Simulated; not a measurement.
# Al2H3: what a guessed cell relaxes into, part 2 of 2

The task: take a trial cell of Al2H3 to zero force and stress.

DFT PBE, scalar-relativistic, plane waves, PAW.

### 4 Changed: ecutrho_ratio 12, mp_grid.grid [10, 10, 10], preconditioner none

Contents of input.yaml:

```yaml
crystal:
  lattice:
    - [2.5632528847, 1.4798947414, 1.9609121897]
    - [-2.5632528847, 1.4798947414, 1.9609121897]
    - [0.0, -2.9597894875, 1.9609121862]
  atoms:
    - { symbol: Al, position: [0.2518549286, 0.2518549286, 0.2518549286] }
    - { symbol: Al, position: [0.7481450714, 0.7481450714, 0.7481450714] }
    - { symbol: H, position: [0.5, 0.2248693604, 0.7751306396] }
    - { symbol: H, position: [0.7751306396, 0.5, 0.2248693604] }
    - { symbol: H, position: [0.2248693604, 0.7751306396, 0.5] }
basis:
  ecutwfc: 420
  ecutrho_ratio: 12
kpoints:
  mp_grid: { grid: [10, 10, 10] }
hamiltonian:
  xc: pbe
scf:
  occupations: { method: gaussian, width: 0.1 }
  mixing: { preconditioner: none }
output:
  forces: true
  eigenvalues: true
  stress: true
```

The run is started by

```bash
$ dft run input.yaml --threads 1 --pin off --max-ram 2560MiB --backend cpu --events-out ev --progress --plain --runs-dir out
```

Log (excerpt; [...] marks lines left out):

```text
Warning: RAYON_NUM_THREADS=1 ignored (pool sized by the plan → 1); use --threads N
[...]
Pseudopotentials: kind: paw
Pseudopotential: Al, paw, valence charge 3, recommended cutoff 420 eV (normal), Al.paw
Pseudopotential: H, paw, valence charge 1, recommended cutoff 420 eV (normal), H.paw
Functional definition: PBE
[...]
Crystal: 5 atoms, lattice volume = 44.630 Å³
Basis set: ecut = 420 eV, 853 PW (Γ), exchange–correlation on 90×90×90 points (8 copies of the dense FFT grid, shifted against one another)
Bands: 10, of which v1, the nominal top of the filled ones, is band 5 counted from 1 (4 counted from 0)
Symmetry: 6 space group operations
Space group: R32 (ITA 155), of the structure as read, at distance tolerance 3.5e-5 Å
k-points: 116 of 1000 (time reversal used)
[...]
SCF iter   1: F=—  HF=-1120.703363 eV  |F-HF|=—  |Δ(HF+E_count)|=         —  Δρ=5.14e-3  dr2=1.35e-2  ethr=1.77e-3  ⟨swp⟩=5.5  Hψ=8169  notcnv=0
[...]
SCF iter   6: F=-1120.700380 eV  HF=-1120.700380 eV  |F-HF|=4.66e-11  |Δ(HF+E_count)|=   1.41e-8  Δρ=5.05e-7  dr2=8.31e-11  ethr=1.99e-10  ⟨swp⟩=4.2  Hψ=6023  notcnv=0
[...]
SCF converged after 6 iterations
Free energy (F): -1120.700380 eV
[...]
E sigma→0 (E₀):  -1120.698393 eV
Entropy (-TS):   -0.003974 eV (-0.795 meV/atom)
Fermi energy:    6.495521 eV
[...]
--- Forces (eV/Å), atoms counted from 1 ---
  atom   1  Al    -0.00000000    -0.00000000     0.02041406
  atom   2  Al    -0.00000000     0.00000000    -0.02041406
  atom   3  H      0.00299304    -0.00518409    -0.00000000
  atom   4  H      0.00299304     0.00518409     0.00000000
  atom   5  H     -0.00598607     0.00000000     0.00000000
[...]
--- Stress (GPa, compression-positive) ---
       -0.146221       0.000000       0.000000
        0.000000      -0.146221      -0.000000
        0.000000      -0.000000       0.526808
  P = ⅓ Tr σ = 0.0781 GPa (0.781 kbar)
--- Band table (eV; the first three rows and the last of 116) ---
  k-point 0: bands = ["-5.8514", "2.6588", "2.6588", "6.1839", "7.7106", "7.7106", "8.1310", "13.7358", "15.4336", "15.4336"]
[...]
```

Run time: 3.8 s. Hardware: 1 thread of Intel Xeon 6975P-C (Granite Rapids), shared host; peak memory 0.45 GiB.

```csv
run,ending,energy change,pressure (GPa),gap (eV),force (eV/Å),cycles,time
step 3,converged,0,0.0,0.00,0.00,-,35 s
variant,converged,-0.2 meV/atom,0.1,0.00,0.02,6,3.8 s
```

Changing the numerical grids, k-point mesh and mixing leaves the energy as it was (-0.2 meV/atom).

### 5 Relaxation repeated from the relaxed cell

Contents of input.yaml:

```yaml
crystal:
  lattice:
    - [2.5632528847, 1.4798947414, 1.9609121897]
    - [-2.5632528847, 1.4798947414, 1.9609121897]
    - [0.0, -2.9597894875, 1.9609121862]
  atoms:
    - { symbol: Al, position: [0.2518549286, 0.2518549286, 0.2518549286] }
    - { symbol: Al, position: [0.7481450714, 0.7481450714, 0.7481450714] }
    - { symbol: H, position: [0.5, 0.2248693604, 0.7751306396] }
    - { symbol: H, position: [0.7751306396, 0.5, 0.2248693604] }
    - { symbol: H, position: [0.2248693604, 0.7751306396, 0.5] }
basis:
  ecutwfc: 420
kpoints:
  mp_grid: { grid: [12, 12, 12] }
hamiltonian:
  xc: pbe
scf:
  occupations: { method: gaussian, width: 0.1 }
output:
  forces: true
  stress: true
  eigenvalues: true
  write_density: true
  write_potential: true
  elf: true
  volumetric_format: npy
relax:
  adjacent_minimum: "off"
  f_tol: 0.01
  max_steps: 80
  cell: { stress_tol: 0.05 }
```

The run is started by

```bash
$ dft run input.yaml --threads 1 --pin off --max-ram 2560MiB --backend cpu --events-out ev --progress --plain --runs-dir out
```

Log:

```text
Warning: RAYON_NUM_THREADS=1 ignored (pool sized by the plan → 1); use --threads N
[... 9 set-up lines as earlier in the session ...]
Crystal: 5 atoms, lattice volume = 44.630 Å³
Basis set: ecut = 420 eV, 853 PW (Γ), exchange–correlation on 48×48×48 points (8 copies of the dense FFT grid, shifted against one another)
Bands: 10, of which v1, the nominal top of the filled ones, is band 5 counted from 1 (4 counted from 0)
[... 2 set-up lines as earlier in the session ...]
k-points: 189 of 1728 (time reversal used)
[... 8 set-up lines as earlier in the session ...]
SCF iter   1: F=—  HF=-1120.702392 eV  |F-HF|=—  |Δ(HF+E_count)|=         —  Δρ=5.09e-3  dr2=1.41e-2  ethr=1.77e-3  ⟨swp⟩=5.5  Hψ=13335  notcnv=0
preconditioner: auto → none  [metal: Δε(μ)=0.015 eV  Ē_g=9.960 eV  σ=0.100 eV  W_gap=0.08  n_scr=6 (ndim 8)  ℏωp=16.7 eV  f_vac=0.000  D(μ)=0.71/eV (n_scr^D=0)  sad-step TF]
SCF iter   2: F=—  HF=-1120.700365 eV  |F-HF|=—  |Δ(HF+E_count)|=   2.03e-3  Δρ=2.85e-3  dr2=4.83e-3  ethr=1.56e-4  ⟨swp⟩=1.0  Hψ=3402  notcnv=0
SCF iter   3: F=—  HF=-1120.699277 eV  |F-HF|=—  |Δ(HF+E_count)|=   1.09e-3  Δρ=1.99e-4  dr2=1.37e-5  ethr=5.37e-5  ⟨swp⟩=2.1  Hψ=2556  notcnv=0
SCF iter   4: F=—  HF=-1120.699339 eV  |F-HF|=—  |Δ(HF+E_count)|=   6.15e-5  Δρ=5.67e-5  dr2=2.12e-6  ethr=1.52e-7  ⟨swp⟩=2.8  Hψ=2542  notcnv=0
iter 5 did not close the SCF: its close was put off for the readings that it lacked (scf_convergence_deferred on its scf_iter line)
SCF iter   5: F=-1120.699338 eV  HF=-1120.699338 eV  |F-HF|=5.00e-9  |Δ(HF+E_count)|=   4.91e-7  Δρ=7.27e-6  dr2=2.38e-8  ethr=2.36e-8  ⟨swp⟩=2.3  Hψ=2467  notcnv=0
SCF iter   6: F=-1120.699338 eV  HF=-1120.699338 eV  |F-HF|=1.54e-10  |Δ(HF+E_count)|=  5.31e-10  Δρ=1.27e-6  dr2=4.74e-10  ethr=2.64e-10  ⟨swp⟩=7.4  Hψ=12654  notcnv=0
SCF 1 converged in 6 iterations: F = -1120.699338 eV  dr2 = 4.74e-10
relax step   1: F+E_penalty+E_count = -1120.69933812 eV  Δ(F+E_penalty+E_count) = +0.000e0 eV  max|allowed force component| = 1.473e-3 eV/Å  Δτ_max = 0.0000 Å  P = -0.039 GPa  Ω = 44.630 Å³  (6 SCF iters, dr2 threshold 1.00e-7 eV, accepted)
[... 2 set-up lines as earlier in the session ...]
iter 1 solved again at ethr=1.31e-8 eV; its pass at ethr=3.10e-3 eV (dr2=1.18e-6 eV) is discarded
SCF iter   1: F=—  HF=-1120.699279 eV  |F-HF|=—  |Δ(HF+E_count)|=         —  Δρ=3.78e-6  dr2=5.89e-9  ethr=1.31e-8  ⟨swp⟩=3.1  Hψ=18629  notcnv=0
preconditioner: auto → none  [metal: Δε(μ)=0.049 eV  Ē_g=9.946 eV  σ=0.100 eV  W_gap=0.26  n_scr=6 (ndim 8)  ℏωp=16.7 eV  f_vac=0.000  D(μ)=0.73/eV (n_scr^D=0)]
SCF iter   2: F=—  HF=-1120.699338 eV  |F-HF|=—  |Δ(HF+E_count)|=   5.91e-5  Δρ=1.87e-6  dr2=1.83e-9  ethr=6.55e-11  ⟨swp⟩=2.8  Hψ=3166  notcnv=0
SCF iter   3: F=—  HF=-1120.699338 eV  |F-HF|=—  |Δ(HF+E_count)|=  2.78e-10  Δρ=1.07e-6  dr2=4.49e-10  ethr=2.04e-11  ⟨swp⟩=1.0  Hψ=1890  notcnv=0
SCF iter   4: F=—  HF=-1120.699338 eV  |F-HF|=—  |Δ(HF+E_count)|=  3.98e-11  Δρ=4.47e-7  dr2=6.71e-11  ethr=4.99e-12  ⟨swp⟩=1.0  Hψ=1890  notcnv=0
SCF iter   5: F=-1120.699338 eV  HF=-1120.699338 eV  |F-HF|=1.14e-12  |Δ(HF+E_count)|=  2.41e-11  Δρ=6.16e-8  dr2=1.25e-12  ethr=1.00e-12  ⟨swp⟩=5.2  Hψ=6158  notcnv=0
SCF 2 converged in 5 iterations: F = -1120.699338 eV  dr2 = 1.25e-12
relax step   2: F+E_penalty+E_count = -1120.69933812 eV  Δ(F+E_penalty+E_count) = -9.891e-11 eV  max|allowed force component| = 1.475e-3 eV/Å  Δτ_max = 0.0000 Å  P = -0.039 GPa  Ω = 44.630 Å³  stress off target by 4.21e-2 GPa  SCF on the basis re-selected at this cell (its energy is not comparable with the rows above)  (5 SCF iters)
basis re-selected at this cell: Δ(F+E_penalty+E_count) = -9.891e-11 eV, ΔP = -0.000 GPa vs the last step (what re-selecting the basis moved, of the pressure what is left beyond the Pulay correction that the steps carried, after the strain that the cell walked since its last selection, with what the two solves' SCF thresholds leave and, on support functions, any second-order correction that the steps lacked; it is no measure of the basis error at this ecutwfc). This SCF's stress stands 4.21e-2 GPa from its target on what of the cell is left free (relax.cell.stress_tol is 5.00e-2 GPa) and its largest allowed force component is 1.47e-3 eV/Å (relax.f_tol is 1.00e-2 eV/Å): within both
SCF converged after 5 iterations
Free energy (F): -1120.699338 eV
Harris-Foulkes:  -1120.699338 eV  (|F-HF|=1.14e-12)
Internal energy: -1120.695671 eV  (E = F + TS)
E sigma→0 (E₀):  -1120.697504 eV
Entropy (-TS):   -0.003667 eV (-0.733 meV/atom)
Fermi energy:    6.538121 eV
--- Per-component energies (eV) ---
  E_band       = 10.745074
  E_kinetic    = 86.166402
  E_local      = -14.853813  (includes V_loc(G=0)·N_el)
  E_nonlocal   = 24.517144
  E_hartree    = 8.269806
  E_xc         = -106.423198
  E_vxc        = -92.921417  (∫ρ·V_xc dr)
  E_paw        = -935.637719  (= ΣΔE_a)
  E_vpaw       = -8.699399  (= ΣTr[D̂ρ^β])
  E_aug_tail   = -0.003452  (compensation charges beyond the density's cutoff)
  E_ewald      = -182.730840
  E_smearing   = -0.003667  (= −TS)
  E_closure    = 0.000000  (closes the sum)
  Σ components = -1120.699338   (vs F -1120.699338, Δ=0.00e0)
--- Forces (eV/Å), atoms counted from 1 ---
  atom   1  Al     0.00000000    -0.00000000     0.00097095
  atom   2  Al     0.00000000     0.00000000    -0.00097095
  atom   3  H     -0.00073727     0.00127699     0.00000000
  atom   4  H     -0.00073727    -0.00127699    -0.00000000
  atom   5  H      0.00147454     0.00000000    -0.00000000
  max |Σ_I F_I| component: 3.69e-17 eV/Å
--- Stress (GPa, compression-positive) ---
       -0.042113       0.000000       0.000000
        0.000000      -0.042113      -0.000000
        0.000000      -0.000000      -0.033331
  P = ⅓ Tr σ = -0.0392 GPa (-0.392 kbar)
--- Band table (eV; the first three rows and the last of 189) ---
  k-point 0: bands = ["-5.8548", "2.6527", "2.6527", "6.1860", "7.7100", "7.7100", "8.1302", "13.7304", "15.4319", "15.4319"]
  k-point 1: bands = ["-5.7781", "1.9842", "3.1321", "5.9807", "7.2307", "8.0016", "9.0821", "13.0313", "14.8406", "15.2265"]
  k-point 2: bands = ["-5.5489", "1.0774", "3.5283", "5.7132", "7.2587", "8.2584", "10.5767", "11.8974", "13.5929", "14.2621"]
  k-point 188: bands = ["-0.1291", "-0.1291", "1.0871", "4.3584", "4.4279", "4.9841", "4.9841", "5.5489", "19.4303", "20.7871"]
--- Relaxed structure (1 steps of the walk, 1 accepted, 1 SCFs on fresh bases) ---
  F+E_penalty+E_count = -1120.69933812 eV   max|allowed force component| = 1.475e-3 eV/Å   (the final SCF, on the basis selected at the relaxed cell)
  cell:  # Å, volume = 44.6305 Å³
    - [2.5632528846861753, 1.4798947414183778, 1.9609121897078459]
    - [-2.5632528846861753, 1.4798947414183778, 1.9609121897078459]
    - [0.0, -2.959789487505567, 1.960912186184308]
  atoms:
    - { symbol: Al, position: [0.2518549286000001, 0.2518549286000001, 0.2518549286] }
    - { symbol: Al, position: [0.7481450714, 0.7481450714, 0.7481450714000001] }
    - { symbol: H, position: [0.5, 0.22486936039999994, 0.7751306396000002] }
    - { symbol: H, position: [0.7751306396000002, 0.5000000000000001, 0.2248693604000001] }
    - { symbol: H, position: [0.2248693604, 0.7751306396, 0.5000000000000001] }
```

Wall time 14 s (1 thread of Intel Xeon 6975P-C (Granite Rapids), shared host); peak memory 0.44 GiB.

Relaxation path:

| step | energy from step 1 (eV/cell) | largest force component (eV/Å) | pressure (GPa) | volume (Å³) |
| --- | --- | --- | --- | --- |
| 1 | 0.0000 | 0.0015 | -0.04 | 44.63 |
| 2 | 0.0000 | 0.0015 | -0.04 | 44.63 |

Step 1 is the start. Step 2 repeats the geometry before it on a plane-wave basis chosen anew for that cell, so its energy need not be comparable with the rows above.

Lengths and angles in the start's conventional setting:

|  | before | after | change |
| --- | --- | --- | --- |
| a (Å) | 5.127 | 5.127 | 0.0 % |
| b (Å) | 5.127 | 5.127 | 0.0 % |
| c (Å) | 5.883 | 5.883 | 0.0 % |
| volume (Å³/atom) | 8.93 | 8.93 | 0.0 % |
| shortest distance (Å) | 1.942 | 1.942 | 0.0 % |
| space group (0.01 Å) | R32 | R32 | same |

Forces and stress were held to the start's 6 operations: a distortion of lower symmetry was not tested.

The maps below are laid out on this run's own conventional cell (a, b, c = 5.127, 5.127, 5.883 Å).

Density in a lattice plane of the grid's cell (edges 5.13 and 5.88 Å, at 0.333 of the third edge), which holds Al and H.

Ten even steps from ' ' (0.07 e/Å³) to '@' (1.33 e/Å³):
```
            ..............              
          ..::--==--::..........        
        ....--##@@**::........          
        ....--**%%++::........          
          ....::--::............        
              ..........                
                ......                  
          ............                  
        ..--==--::....                  
      ..::++##++--......                
      ..::--==--::......                
        ....::....        ....          
        ......                          
        ......                          
        ..::::::..        ....          
      ..::==**==::......                
      ..::==**++--....                  
        ..::----::....                  
          ............                  
                ......                  
```
Columns run along the first of these edges and rows up along the second, over one cell in 20 and 20 even steps from the bottom left corner. Atoms in the plane (fractional): Al at (0.67, 0.59), Al at (0.67, 0.08), H at (0.39, 0.83).

ELF in the same plane.

Ten even steps from ' ' (0.04) to '@' (0.99):
```
..::::::::::--==++++++++--::------::::..
..::------++##@@@@@@##++========--::....
..::--==++##@@@@@@@@%%**====----::::....
..::--====**@@@@@@@@%%++======--::::....
..::::::--==**%%%%%%##++========--::....
............::::--==++==--..::------::..
..............::::----::        ::----::
......::==++****++====..  ::::  ..==--::
....::==##@@@@@@%%##**::  ....  ::====::
....--++%%@@@@@@%%##**==..    ::==++==::
..::--++##@@@@@@##++++++++++++++++==--::
..::::==++****++==::--==**####**++--::..
..::::----::::........--++****++==::....
..::::--------::....::==**##**++==::::..
..::--==**######++----++**##****++--::::
..::--++%%@@@@@@%%**++++==----==++==--::
....::++%%@@@@@@%%##**==..    ..--++==::
....::--**%%@@%%##**++::  ::..  ::====::
........::======--====..  ....  ..----::
................::--==--      ..::--::::
```
Columns run along the first of these edges and rows up along the second, over one cell in 20 and 20 even steps from the bottom left corner. Atoms in the plane (fractional): Al at (0.67, 0.59), Al at (0.67, 0.08), H at (0.39, 0.83).

Both are smooth fields of the valence electrons: close to the nuclei they are not physical.

Outside the cores ELF peaks at 1.00 at H; 0.76 on the Al–Al line, 1.1 Å from Al; 0.75 beside Al, off the lines to its neighbours, 1.1 Å from Al.

### 6 The same system, input altered

Edit input.yaml of step 5 so:

```diff
@@ -19,10 +19,8 @@
   occupations: { method: gaussian, width: 0.1 }
+  convergence: { dr2_threshold: 1.0e-20 }
+  max_iter: 100
 output:
   forces: true
+  eigenvalues: true
   stress: true
-  eigenvalues: true
-  write_density: true
-  write_potential: true
-  elf: true
-  volumetric_format: npy
 relax:
```

The run is started by

```bash
$ dft run input.yaml --threads 1 --pin off --max-ram 2560MiB --backend cpu --events-out ev --progress --plain --runs-dir out
```

Log (excerpt; [...] marks lines left out):

```text
Warning: RAYON_NUM_THREADS=1 ignored (pool sized by the plan → 1); use --threads N
[...]
[... 4 set-up lines as earlier in the session ...]
[...]
Crystal: 5 atoms, lattice volume = 44.630 Å³
Basis set: ecut = 420 eV, 853 PW (Γ), exchange–correlation on 48×48×48 points (8 copies of the dense FFT grid, shifted against one another)
Bands: 10, of which v1, the nominal top of the filled ones, is band 5 counted from 1 (4 counted from 0)
[... 2 set-up lines as earlier in the session ...]
k-points: 189 of 1728 (time reversal used)
[...]
SCF iter   1: F=—  HF=-1120.702392 eV  |F-HF|=—  |Δ(HF+E_count)|=         —  Δρ=5.09e-3  dr2=1.41e-2  ethr=1.77e-3  ⟨swp⟩=5.5  Hψ=13335  notcnv=0
[...]
  P = ⅓ Tr σ = -0.0392 GPa (-0.392 kbar)
--- Band table (eV; the first three rows and the last of 189) ---
  k-point 0: bands = ["-5.8548", "2.6527", "2.6527", "6.1860", "7.7100", "7.7100", "8.1302", "13.7304", "15.4319", "15.4319"]
[...]
--- Relaxed structure (1 steps of the walk, 1 accepted, 1 SCFs on fresh bases) ---
  F+E_penalty+E_count = -1120.69933812 eV   max|allowed force component| = 1.474e-3 eV/Å   (the final SCF, on the basis selected at the relaxed cell)
  cell:  # Å, volume = 44.6305 Å³
    - [2.5632528846861753, 1.4798947414183778, 1.9609121897078459]
    - [-2.5632528846861753, 1.4798947414183778, 1.9609121897078459]
    - [0.0, -2.959789487505567, 1.960912186184308]
  atoms:
    - { symbol: Al, position: [0.2518549286000001, 0.2518549286000001, 0.2518549286] }
    - { symbol: Al, position: [0.7481450714, 0.7481450714, 0.7481450714000001] }
    - { symbol: H, position: [0.5, 0.22486936039999994, 0.7751306396000002] }
    - { symbol: H, position: [0.7751306396000002, 0.5000000000000001, 0.2248693604000001] }
    - { symbol: H, position: [0.2248693604, 0.7751306396, 0.5000000000000001] }
```

Run time: 14 s. Hardware: 1 thread of Intel Xeon 6975P-C (Granite Rapids), shared host; peak memory 0.43 GiB.

### 7 Checking the result

The program finished normally. That alone doesn't make the input a sound one.

In the input, scf.convergence.dr2_threshold is 1.0e-20. The risk: threshold needlessly tight. Here it did no harm, as the sound run's energy shows (within 1 meV an atom).

The way back: delete scf.convergence.dr2_threshold (the default then holds).

```csv
run,ending,energy change,pressure (GPa),gap (eV),force (eV/Å),cycles,time
step 5,converged,0,0.0,0.00,0.00,-,14 s
altered,converged,0.0 meV/atom,0.0,0.00,0.00,-,14 s
```

Same state: the changed convergence setting leaves the energy within 0.5 meV/atom.

### 8 What came out

This closing draws on all 2 parts. Changes of volume or cell count from the first structure of part 1.

| quantity | value |
| --- | --- |
| symmetry at the end (tolerance 0.05 Å) | space group R32 (No. 155) |
| conventional cell | a = 5.127 Å, b = 5.127 Å, c = 5.883 Å, α = 90.00°, β = 90.00°, γ = 120.00° |
| volume | 8.93 Å³/atom |
| energy over the elements (uncorrected; H, N, O, F and Cl as molecules) | +0.39 eV/atom |
| gap on the mesh | none (metal) |

The space group R32 (No. 155) is kept, and the volume per atom shrinks by 6.9 % from the first guess. The formation energy is positive, so the separate elements lie lower. No finished test with a distortion of lower symmetry is shown, so the end may be a saddle point.
